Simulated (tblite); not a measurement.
# C5H12BN: the cost of one run

Computed with tblite 0.8.0 and PySCF 2.14.0, with density-fitted response routines of our own, on a single molecule in the gas phase. Atoms count from 0, in the outputs and in this text.

## (1) The starting structure

19 atoms, charge 0, multiplicity 1; geometry from: force field or distance geometry start.

Bonds of the start (Å): C0–N1 1.45, N1–C2 1.29, C2–C3 1.47, C3–B4 1.57, B4–C5 1.59, B4–C6 1.58, C0–H7 1.10, C0–H8 1.13, C0–H9 1.10, C2–H10 1.12, C3–H11 1.12, C3–H12 1.12, C5–H13 1.11, C5–H14 1.11, C5–H15 1.10, C6–H16 1.12, C6–H17 1.12, C6–H18 1.09.

## (2) Relaxing the molecule with GFN2-xTB

The job: settings as JSON, then the geometry in Å.

```
{"job": {"kind": "relax", "xc": "GFN2-xTB", "basis": "xTB"}, "charge": 0, "multiplicity": 1}
C      3.067800     0.544700    -0.093800
N      2.243400     0.399200    -1.277000
C      0.991000     0.105500    -1.186500
C      0.379100    -0.051300     0.146200
B     -1.182700     0.093400     0.207900
C     -1.914300    -0.416400     1.527500
C     -2.109800     0.599100    -0.965700
H      2.845700     1.496900     0.411900
H      2.929700    -0.343100     0.593300
H      4.139000     0.551900    -0.361800
H      0.389600    -0.001900    -2.120800
H      0.916100     0.656600     0.823700
H      0.629700    -1.094900     0.475500
H     -2.091700    -1.503000     1.410800
H     -1.248800    -0.279300     2.410300
H     -2.844000     0.165800     1.580600
H     -2.953000    -0.140900    -1.035900
H     -2.562100     1.566700    -0.613600
H     -1.634600     0.690400    -1.940000
```

The run is started by

```bash
$ OMP_NUM_THREADS=1 python probes_run.py task.json out
```

This one command runs all jobs of the session in turn.

Q: Estimate the wall time and peak memory of this first job on 1 thread of Arm Neoverse V1, shared host.

About 1.5 s, with a peak of 0.18 GiB.
